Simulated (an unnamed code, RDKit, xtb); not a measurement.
# C3H8O3S: which of the isomers drawn lies lowest?

A sample of isomers of C3H8O3S is drawn. Aim: find which of them has the lowest free energy at 298.15 K, then its properties. The sample is small against all isomers, and the most stable one of this formula need not be in it.

The funnel: GFN2-xTB relaxations, single points with a density functional, relaxations at PBE0-D3(BJ)/def2-SVP, harmonic vibrations (at GFN2-xTB), and a last energy at a higher level. All values are calculated.

## Step 1: Possible bonding patterns

Isomers were taken from a list of plausible structures; this is a sample, not all of them. That gives 5 candidates.

```tsv
label	SMILES	spin
c021	CCCS(=O)(=O)O	singlet
c546	COCS(C)(=O)=O	singlet
c814	CS(=O)(=O)CCO	singlet
c894	CCOS(C)(=O)=O	singlet
c999	CO[C@H](C)[SH](=O)=O	singlet
```

Candidates are built by distance geometry, with a force field where one applies, in up to four conformers (letters a to d).

## Step 2: Cheap relaxation of all starts

All 14 starts are relaxed the same way. One of them, c814b (taken from a list of plausible isomers, embedded by distance geometry and MMFF94), in full:

Input file start.xyz:

```xyz
15
c814b
C      1.039736     1.206532     0.514614
C      0.131974    -1.299040    -0.240726
C     -0.934329    -2.146168    -0.803259
O     -1.300307     0.355233     1.202765
O     -0.870404     0.883705    -1.199192
O     -1.026562    -1.895057    -2.238614
S     -0.405948     0.350259     0.073222
H      1.479369     0.773650     1.433680
H      0.754014     2.285001     0.730553
H      1.772654     1.180220    -0.257487
H      1.022641    -1.255505    -0.866693
H      0.447996    -1.727945     0.822769
H     -1.935296    -1.982101    -0.352675
H     -0.693057    -3.232741    -0.755316
H     -1.310470    -0.979734    -2.366457
```

Run with:

```console
$ xtb start.xyz --gfn 2 --opt
```

Output (excerpt; [...] marks lines left out):

```text
* xtb version 6.7.1
[...]
          :  # basis functions                  42          :
[...]
          :  # electrons                        44          :
[...]
          :  Hamiltonian                  GFN2-xTB          :
[...]
          :  net charge                          0          :
          :  unpaired electrons                  0          :
[...]
   *** convergence criteria satisfied after 12 iterations ***
[...]
   *** GEOMETRY OPTIMIZATION CONVERGED AFTER 10 ITERATIONS ***
[...]
   *** convergence criteria satisfied after 3 iterations ***
[...]
         ::                     SUMMARY                     ::
         :::::::::::::::::::::::::::::::::::::::::::::::::::::
         :: total energy             -25.917531722389 Eh    ::
         :: gradient norm              0.000979556851 Eh/a0 ::
         :: HOMO-LUMO gap              7.553319753947 eV    ::
         ::.................................................::
         :: SCC energy               -26.133647148797 Eh    ::
         :: -> isotropic ES            0.086454846428 Eh    ::
         :: -> anisotropic ES         -0.003632255844 Eh    ::
         :: -> anisotropic XC          0.001545459122 Eh    ::
         :: -> dispersion             -0.010695850447 Eh    ::
         :: repulsion energy           0.216115426408 Eh    ::
         :: add. restraining           0.000000000000 Eh    ::
         :: total charge              -0.000000000000 e     ::
         :::::::::::::::::::::::::::::::::::::::::::::::::::::
[...]
        22        2.0000           -0.4212340             -11.4624 (HOMO)
        23                         -0.1436546              -3.9090 (LUMO)
[...]
     #   Z          covCN         q      C6AA      α(0)
     1   6          3.746    -0.202    24.559     7.069
     2   6          3.794    -0.157    23.536     6.908
     3   6          3.742     0.082    19.294     6.267
     4   8          0.860    -0.544    24.782     6.674
     5   8          0.860    -0.561    25.184     6.728
     6   8          1.656    -0.441    21.670     6.284
     7  16          3.727     0.991   106.897    17.401
     8   1          0.926     0.081     1.965     2.192
     9   1          0.926     0.099     1.795     2.095
    10   1          0.926     0.083     1.951     2.184
    11   1          0.925     0.077     2.013     2.219
    12   1          0.925     0.071     2.079     2.255
    13   1          0.923     0.038     2.482     2.464
    14   1          0.924     0.065     2.138     2.287
[...]
     #   Z sym  total        # sym  WBO       # sym  WBO       # sym  WBO
 ---------------------------------------------------------------------------
     1   6      3.980 --    10      0.981     8      0.981     9      0.973
                             7      0.785
     2   6      3.982 --     3      0.992    12      0.974    11      0.972
                             7      0.764
     3   6      3.967 --     6      1.026     2      0.992    14      0.965
                            13      0.964
     4   8      1.955 --     7      1.664     5      0.111
     5   8      1.939 --     7      1.620     4      0.111
     6   8      1.962 --     3      1.026    15      0.860
     7  16      4.893 --     4      1.664     5      1.620     1      0.785
                             2      0.764
     8   1      0.993 --     1      0.981
     9   1      0.990 --     1      0.973
[...]
molecular dipole:
                 x           y           z       tot (Debye)
 q only:        1.728      -0.237       0.582
   full:        1.926      -0.094       0.801       5.307
molecular quadrupole (traceless):
[...]
          | TOTAL ENERGY              -25.917531722389 Eh   |
          | GRADIENT NORM               0.000979556851 Eh/α |
          | HOMO-LUMO GAP               7.553319753947 eV   |
           -------------------------------------------------
[...]
```

## Step 3: What the search left

14 of the 14 relaxations converged. 14 distinct structures remain:

```tsv
label	start	SMILES after	spin	energy (kcal/mol)
c021a	drawn	CCCS(=O)(=O)O	singlet	0.0
c021c	drawn	CCCS(=O)(=O)O	singlet	0.2
c021b	drawn	CCCS(=O)(=O)O	singlet	0.7
c894a	drawn	CCOS(C)(=O)=O	singlet	4.3
c814b	drawn	CS(=O)(=O)CCO	singlet	23.5
c814a	drawn	CS(=O)(=O)CCO	singlet	26.1
c814d	drawn	CS(=O)(=O)CCO	singlet	27.7
c814c	drawn	CS(=O)(=O)CCO	singlet	27.9
c546a	drawn	COCS(C)(=O)=O	singlet	28.3
c546c	drawn	COCS(C)(=O)=O	singlet	30.7
c546b	drawn	COCS(C)(=O)=O	singlet	32.4
c999a	drawn	CO[C@H](C)[SH](=O)=O	singlet	32.5
c999b	drawn	CO[C@H](C)[SH](=O)=O	singlet	34.6
c999c	drawn	CO[C@H](C)[SH](=O)=O	singlet	37.1
```

## Step 4: Screening with a density functional

A choice of the minima (the low ones first, few conformers of a pattern, up to a cap) and the lowest that fell apart get a single point at r2SCAN-D4/def2-SVP on the tight-binding geometry, and one at HF/STO-3G for comparison. The lowest singlets are also tried as triplets at the same geometry (label ending in t). Within 30 kcal/mol but not screened, among others: c021b, c814d, c814c. The first, c021a:

Input file input.yaml:

```yaml
crystal:
  periodic: [false, false, false]
  atoms:
    - {symbol: C, position_ang: [-1.348329, 0.015858, 0.771739]}
    - {symbol: C, position_ang: [-0.969999, 0.412048, -0.649352]}
    - {symbol: C, position_ang: [-1.248333, -0.713657, -1.624198]}
    - {symbol: O, position_ang: [-3.735091, 0.265220, -1.763754]}
    - {symbol: O, position_ang: [-3.445701, -1.929123, -0.698563]}
    - {symbol: O, position_ang: [-3.153301, -1.671456, -3.143526]}
    - {symbol: S, position_ang: [-3.031997, -0.979665, -1.678482]}
    - {symbol: H, position_ang: [-1.181803, 0.845478, 1.454090]}
    - {symbol: H, position_ang: [-2.396631, -0.266225, 0.809607]}
    - {symbol: H, position_ang: [-0.752447, -0.830604, 1.105630]}
    - {symbol: H, position_ang: [0.087403, 0.685932, -0.694637]}
    - {symbol: H, position_ang: [-1.563171, 1.275474, -0.955242]}
    - {symbol: H, position_ang: [-0.956714, -0.467571, -2.639602]}
    - {symbol: H, position_ang: [-0.816822, -1.660553, -1.317979]}
    - {symbol: H, position_ang: [-3.819451, -1.217327, -3.662177]}
basis:
  gaussian:
    orbitals: def2-SVP
hamiltonian:
  xc: {name: r2SCAN}
  dispersion: d4
scf:
  lower_state_search: off
```

Run with:

```console
$ dft run input.yaml --threads 4 --pin off --max-ram 7830MiB --events-out events.jsonl --progress --plain --runs-dir runs
```

Output (excerpt; [...] marks lines left out):

```text
Warning: RAYON_NUM_THREADS=4 ignored (pool sized by the plan → 4); use --threads N
Functional definition: r2SCAN
  name "r2SCAN"
[...]
1572 factors; their error is unknown
[...]
mean field -20200.17214708 eV, -742.3426342367 hartree, gradient 5.1e-6 eV, S^2 0.000000; 0 other end points of the search recorded, 0 dependent functions left out
reference -20200.17215660 eV, -742.3426345866 hartree; 33, 33 occupied and 109, 109 virtual orbitals, 1572 factors
Total energy: -20200.26935640 eV, -742.3462066132 hartree
Checks for a lower state left out: stability, starts, cluster_reference, orbital_swaps, neighbouring_geometries, increment
```

Wall time 1.9 s (4 threads of Arm Neoverse V1, shared host); peak memory 0.19 GiB.

Relative energies in kcal/mol, each column from its lowest structure that stays in one piece:

```tsv
label	SMILES	spin	GFN2-xTB	HF/STO-3G	r2SCAN-D4/def2-SVP
c021a	CCCS(=O)(=O)O	singlet	0.0	7.1	0.0
c021c	CCCS(=O)(=O)O	singlet	0.2	7.7	0.1
c894a	CCOS(C)(=O)=O	singlet	4.3	3.0	5.2
c814b	CS(=O)(=O)CCO	singlet	23.5	0.0	6.3
c814a	CS(=O)(=O)CCO	singlet	26.1	2.6	8.4
c546a	COCS(C)(=O)=O	singlet	28.3	0.8	18.4
c021at	CCCS(=O)(=O)O	triplet	–	–	174.0
c894at	CCOS(C)(=O)=O	triplet	–	–	180.8
```

Measured from c021a, GFN2-xTB misplaces c814a by 18 kcal/mol against r2SCAN-D4/def2-SVP, so minima dropped on its energies alone could hide the lowest isomer.

## Step 5: Relaxing the best candidates

4 candidates are relaxed at PBE0-D3(BJ)/def2-SVP (chosen among the lowest in one piece, one conformer a pattern). The first, c021a:

Edit input.yaml of step 4 so:

```diff
@@ -19,8 +19,5 @@
 basis:
-  gaussian:
-    orbitals: def2-SVP
-hamiltonian:
-  xc: {name: r2SCAN}
-  dispersion: d4
-scf:
-  lower_state_search: off
+  gaussian: {orbitals: def2-SVP}
+hamiltonian: {xc: pbe0, dispersion: d3bj}
+scf: {lower_state_search: off}
+relax: {f_tol: 0.006}
```

Run with:

```console
$ dft run input.yaml --threads 4 --pin off --max-ram 7830MiB --events-out events.jsonl --progress --plain --runs-dir runs
```

Output:

```text
Warning: RAYON_NUM_THREADS=4 ignored (pool sized by the plan → 4); use --threads N
The last accepted step is kept in runs//last_step.txt (removed where the run ends without a failure and the disk answers)
Functional definition: PBE0
  name "PBE0"
  parameter a = 0.25
  parameter kappa = 0.804
  parameter beta = 0.06672455060314922
  exchange = (1 - a)*pbe_x(kappa = kappa, mu = beta*pi^2/3) + a*exact_x
  correlation = pbe_c(beta = beta)
these checks for a lower state are left out or cut short: stability, starts, cluster_reference, orbital_swaps, neighbouring_geometries, increment
1535 factors; integrals over basis functions are off by at most 3.2e-4 eV
mean field evaluation 1: about -20177.8396 eV, gradient 8.5e1 eV
mean field evaluation 2: about -20165.0170 eV, gradient 1.2e2 eV
mean field evaluation 4: about -20191.6286 eV, gradient 5.0e0 eV
mean field evaluation 8: about -20191.7347 eV, gradient 4.9e-1 eV
mean field evaluation 16: about -20191.7352 eV, gradient 6.7e-5 eV
mean field -20191.73524090 eV, -742.0325836533 hartree, gradient 7.7e-6 eV, S^2 0.000000; 0 other end points of the search recorded, 0 dependent functions left out
the calculation of the forces begins
reference -20191.73526628 eV, -742.0325845859 hartree; 33, 33 occupied and 109, 109 virtual orbitals, 1535 factors
relax step   1: F+E_penalty+E_count = -20192.06945500 eV  Δ(F+E_penalty+E_count) = +0.000e0 eV  max|allowed force component| = 1.645e0 eV/Å  Δτ_max = 0.0000 Å  (17 SCF iters, accepted)
these checks for a lower state are left out or cut short: stability, starts, cluster_reference, orbital_swaps, neighbouring_geometries, increment
1535 factors; integrals over basis functions are off by at most 3.4e-4 eV
mean field -20191.84221362 eV, -742.0365148282 hartree, gradient 2.9e-6 eV, S^2 0.000000; 0 other end points of the search recorded, 0 dependent functions left out
the calculation of the forces begins
reference -20191.84223925 eV, -742.0365157702 hartree; 33, 33 occupied and 109, 109 virtual orbitals, 1535 factors
relax step   2: F+E_penalty+E_count = -20192.16954970 eV  Δ(F+E_penalty+E_count) = -1.001e-1 eV  max|allowed force component| = 8.276e-1 eV/Å  Δτ_max = 0.1758 Å  (19 SCF iters, accepted)
these checks for a lower state are left out or cut short: stability, starts, cluster_reference, orbital_swaps, neighbouring_geometries, increment
1535 factors; integrals over basis functions are off by at most 3.4e-4 eV
mean field evaluation 32: about -20191.8649 eV, gradient 1.8e-4 eV
mean field -20191.86487579 eV, -742.0373476478 hartree, gradient 2.0e-6 eV, S^2 0.000000; 0 other end points of the search recorded, 0 dependent functions left out
the calculation of the forces begins
reference -20191.86490145 eV, -742.0373485906 hartree; 33, 33 occupied and 109, 109 virtual orbitals, 1535 factors
relax step   3: F+E_penalty+E_count = -20192.19268760 eV  Δ(F+E_penalty+E_count) = -2.314e-2 eV  max|allowed force component| = 1.521e-1 eV/Å  Δτ_max = 0.0486 Å  (21 SCF iters, accepted)
[... from here on, the SCF cycles and remarks between the steps are left out ...]
relax step   4: F+E_penalty+E_count = -20192.16255730 eV  Δ(F+E_penalty+E_count) = +3.013e-2 eV  max|allowed force component| = 1.701e0 eV/Å  Δτ_max = 0.1902 Å  (20 SCF iters, rejected (line search))
relax step   5: F+E_penalty+E_count = -20192.20592427 eV  Δ(F+E_penalty+E_count) = -1.324e-2 eV  max|allowed force component| = 1.635e-1 eV/Å  Δτ_max = 0.0921 Å  (19 SCF iters, accepted)
relax step   6: F+E_penalty+E_count = -20192.21123625 eV  Δ(F+E_penalty+E_count) = -5.312e-3 eV  max|allowed force component| = 1.334e-1 eV/Å  Δτ_max = 0.0938 Å  (18 SCF iters, accepted)
relax step   7: F+E_penalty+E_count = -20192.21261315 eV  Δ(F+E_penalty+E_count) = -1.377e-3 eV  max|allowed force component| = 1.985e-1 eV/Å  Δτ_max = 0.0788 Å  (19 SCF iters, accepted)
relax step   8: F+E_penalty+E_count = -20192.21391976 eV  Δ(F+E_penalty+E_count) = -1.307e-3 eV  max|allowed force component| = 1.027e-1 eV/Å  Δτ_max = 0.0091 Å  (15 SCF iters, accepted)
relax step   9: F+E_penalty+E_count = -20192.21436016 eV  Δ(F+E_penalty+E_count) = -4.404e-4 eV  max|allowed force component| = 1.623e-1 eV/Å  Δτ_max = 0.0546 Å  (21 SCF iters, accepted)
relax step  10: F+E_penalty+E_count = -20192.21470391 eV  Δ(F+E_penalty+E_count) = -3.438e-4 eV  max|allowed force component| = 1.604e-1 eV/Å  Δτ_max = 0.0317 Å  (20 SCF iters, accepted)
relax step  11: F+E_penalty+E_count = -20192.21525520 eV  Δ(F+E_penalty+E_count) = -5.513e-4 eV  max|allowed force component| = 2.060e-2 eV/Å  Δτ_max = 0.0226 Å  (21 SCF iters, accepted)
relax step  12: F+E_penalty+E_count = -20192.21534314 eV  Δ(F+E_penalty+E_count) = -8.795e-5 eV  max|allowed force component| = 3.974e-2 eV/Å  Δτ_max = 0.0287 Å  (21 SCF iters, accepted)
relax step  13: F+E_penalty+E_count = -20192.21540256 eV  Δ(F+E_penalty+E_count) = -5.942e-5 eV  max|allowed force component| = 9.342e-3 eV/Å  Δτ_max = 0.0080 Å  (15 SCF iters, accepted)
these checks for a lower state are left out or cut short: stability, starts, cluster_reference, orbital_swaps, neighbouring_geometries, increment
1535 factors; integrals over basis functions are off by at most 3.4e-4 eV
mean field -20191.88820331 eV, -742.0382049181 hartree, gradient 1.3e-6 eV, S^2 0.000000; 0 other end points of the search recorded, 0 dependent functions left out
the calculation of the forces begins
reference -20191.88822855 eV, -742.0382058459 hartree; 33, 33 occupied and 109, 109 virtual orbitals, 1535 factors
relax step  14: F+E_penalty+E_count = -20192.21541343 eV  Δ(F+E_penalty+E_count) = -1.087e-5 eV  max|allowed force component| = 5.314e-3 eV/Å  Δτ_max = 0.0040 Å  (14 SCF iters, accepted)
Total energy: -20192.21543868 eV, -742.0502305962 hartree
Atom 0 at    -1.279799    -0.008957     0.843408 Å, force    -0.001838    -0.004589    -0.000622 eV/Å
Atom 1 at    -1.014101     0.411405    -0.593603 Å, force     0.000930     0.005314    -0.000465 eV/Å
Atom 2 at    -1.351463    -0.636755    -1.645117 Å, force     0.002080    -0.002960     0.002953 eV/Å
Atom 3 at    -3.793257     0.285486    -2.083236 Å, force     0.000720    -0.001091     0.001625 eV/Å
Atom 4 at    -3.525152    -1.769883    -0.626528 Å, force     0.001694     0.003335    -0.001781 eV/Å
Atom 5 at    -3.164090    -1.898755    -3.069903 Å, force     0.001036     0.001290     0.003645 eV/Å
Atom 6 at    -3.107595    -0.952988    -1.744795 Å, force    -0.001730    -0.001193    -0.003365 eV/Å
Atom 7 at    -0.961866     0.780678     1.539549 Å, force     0.000345     0.000244    -0.001534 eV/Å
Atom 8 at    -2.345810    -0.210696     1.018168 Å, force    -0.000240    -0.000162     0.000180 eV/Å
Atom 9 at    -0.727350    -0.926705     1.099114 Å, force     0.000336    -0.000194     0.000745 eV/Å
Atom 10 at     0.053259     0.654343    -0.724621 Å, force    -0.000139    -0.000254    -0.000955 eV/Å
Atom 11 at    -1.570004     1.332122    -0.835225 Å, force    -0.000085     0.000605    -0.000054 eV/Å
Atom 12 at    -1.066189    -0.305530    -2.653945 Å, force    -0.002732    -0.000205     0.001501 eV/Å
Atom 13 at    -0.885853    -1.613710    -1.444830 Å, force    -0.000214     0.000235    -0.000459 eV/Å
Atom 14 at    -3.593118    -1.376226    -3.764882 Å, force    -0.000163    -0.000375    -0.001416 eV/Å
Dipole moment:     0.640650     0.160551    -0.372393 e Å
Checks for a lower state left out: stability, starts, cluster_reference, orbital_swaps, neighbouring_geometries, increment
```

Wall time 30 s (4 threads of Arm Neoverse V1, shared host); peak memory 0.37 GiB.

Energy change by step (eV): 0.0000, -0.1001, -0.1232, -0.0931, -0.1365, -0.1418, -0.1432, -0.1445, -0.1449, -0.1452, -0.1458, -0.1459, -0.1459, -0.1460.

After the run. Bond lengths: C1–C2 1.521 Å, C2–C3 1.523 Å, C3–S7 1.787 Å, O4–S7 1.456 Å, O5–S7 1.446 Å, O6–S7 1.629 Å, C1–H8 1.100 Å, C1–H9 1.099 Å, C1–H10 1.101 Å, C2–H11 1.102 Å, C2–H12 1.102 Å, C3–H13 1.099 Å, C3–H14 1.101 Å, O6–H15 0.970 Å. Some angles: C1–C2–C3 115.1°, C2–C3–S7 112.2°, C3–S7–O4 109.0°, C3–S7–O5 109.9°, C3–S7–O6 100.5°, O4–S7–O5 121.6°, O4–S7–O6 106.8°, O5–S7–O6 106.9°, C1–C2–H11 110.0°, C1–C2–H12 110.5°.

## Step 6: Ranking at PBE0-D3(BJ)/def2-SVP

```tsv
label	spin	r2SCAN-D4/def2-SVP (kcal/mol)	PBE0-D3(BJ)/def2-SVP, relaxed (kcal/mol)	time
c021a	singlet	0.0	0.0	30 s
c814b	singlet	6.3	6.4	17 s
c894a	singlet	5.2	7.2	14 s
c546a	singlet	18.4	19.1	25 s
```

c021a: Bond lengths: C1–C2 1.521 Å, C2–C3 1.523 Å, C3–S7 1.787 Å, O4–S7 1.456 Å, O5–S7 1.446 Å, O6–S7 1.629 Å, C1–H8 1.100 Å, C1–H9 1.099 Å, C1–H10 1.101 Å, C2–H11 1.102 Å, C2–H12 1.102 Å, C3–H13 1.099 Å, C3–H14 1.101 Å, O6–H15 0.970 Å. Some angles: C1–C2–C3 115.1°, C2–C3–S7 112.2°, C3–S7–O4 109.0°, C3–S7–O5 109.9°, C3–S7–O6 100.5°, O4–S7–O5 121.6°, O4–S7–O6 106.8°, O5–S7–O6 106.9°, C1–C2–H11 110.0°, C1–C2–H12 110.5°.

c814b: Bond lengths: C2–C3 1.530 Å, C3–O6 1.388 Å, C1–S7 1.781 Å, C2–S7 1.795 Å, O4–S7 1.459 Å, O5–S7 1.472 Å, C1–H8 1.097 Å, C1–H9 1.099 Å, C1–H10 1.097 Å, C2–H11 1.100 Å, C2–H12 1.100 Å, C3–H13 1.109 Å, C3–H14 1.102 Å, O6–H15 0.971 Å. Some angles: C2–C3–O6 112.6°, C3–C2–S7 108.2°, C1–S7–C2 105.8°, C1–S7–O4 108.1°, C1–S7–O5 107.3°, C2–S7–O4 108.5°, C2–S7–O5 106.5°, O4–S7–O5 119.7°, C2–C3–H13 108.3°, C2–C3–H14 107.9°.

c894a: Bond lengths: C1–C2 1.505 Å, C2–O4 1.435 Å, C3–S7 1.767 Å, O4–S7 1.626 Å, O5–S7 1.452 Å, O6–S7 1.452 Å, C1–H8 1.100 Å, C1–H9 1.100 Å, C1–H10 1.100 Å, C2–H11 1.102 Å, C2–H12 1.102 Å, C3–H13 1.096 Å, C3–H14 1.097 Å, C3–H15 1.096 Å. Some angles: C1–C2–O4 107.6°, C2–O4–S7 114.9°, C3–S7–O4 96.9°, C3–S7–O5 109.9°, C3–S7–O6 109.9°, O4–S7–O5 108.9°, O4–S7–O6 108.9°, O5–S7–O6 119.9°, C1–C2–H11 111.7°, C1–C2–H12 111.6°.

c546a: Bond lengths: C1–O4 1.413 Å, C2–O4 1.371 Å, C2–S7 1.824 Å, C3–S7 1.783 Å, O5–S7 1.465 Å, O6–S7 1.461 Å, C1–H8 1.097 Å, C1–H9 1.105 Å, C1–H10 1.100 Å, C2–H11 1.101 Å, C2–H12 1.107 Å, C3–H13 1.098 Å, C3–H14 1.097 Å, C3–H15 1.097 Å. Some angles: C1–O4–C2 115.6°, O4–C2–S7 113.4°, C2–S7–C3 103.1°, C2–S7–O5 108.2°, C2–S7–O6 106.7°, C3–S7–O5 107.4°, C3–S7–O6 109.3°, O5–S7–O6 120.7°, O4–C1–H8 106.8°, O4–C1–H9 110.6°.

[end of part 1 of 2]
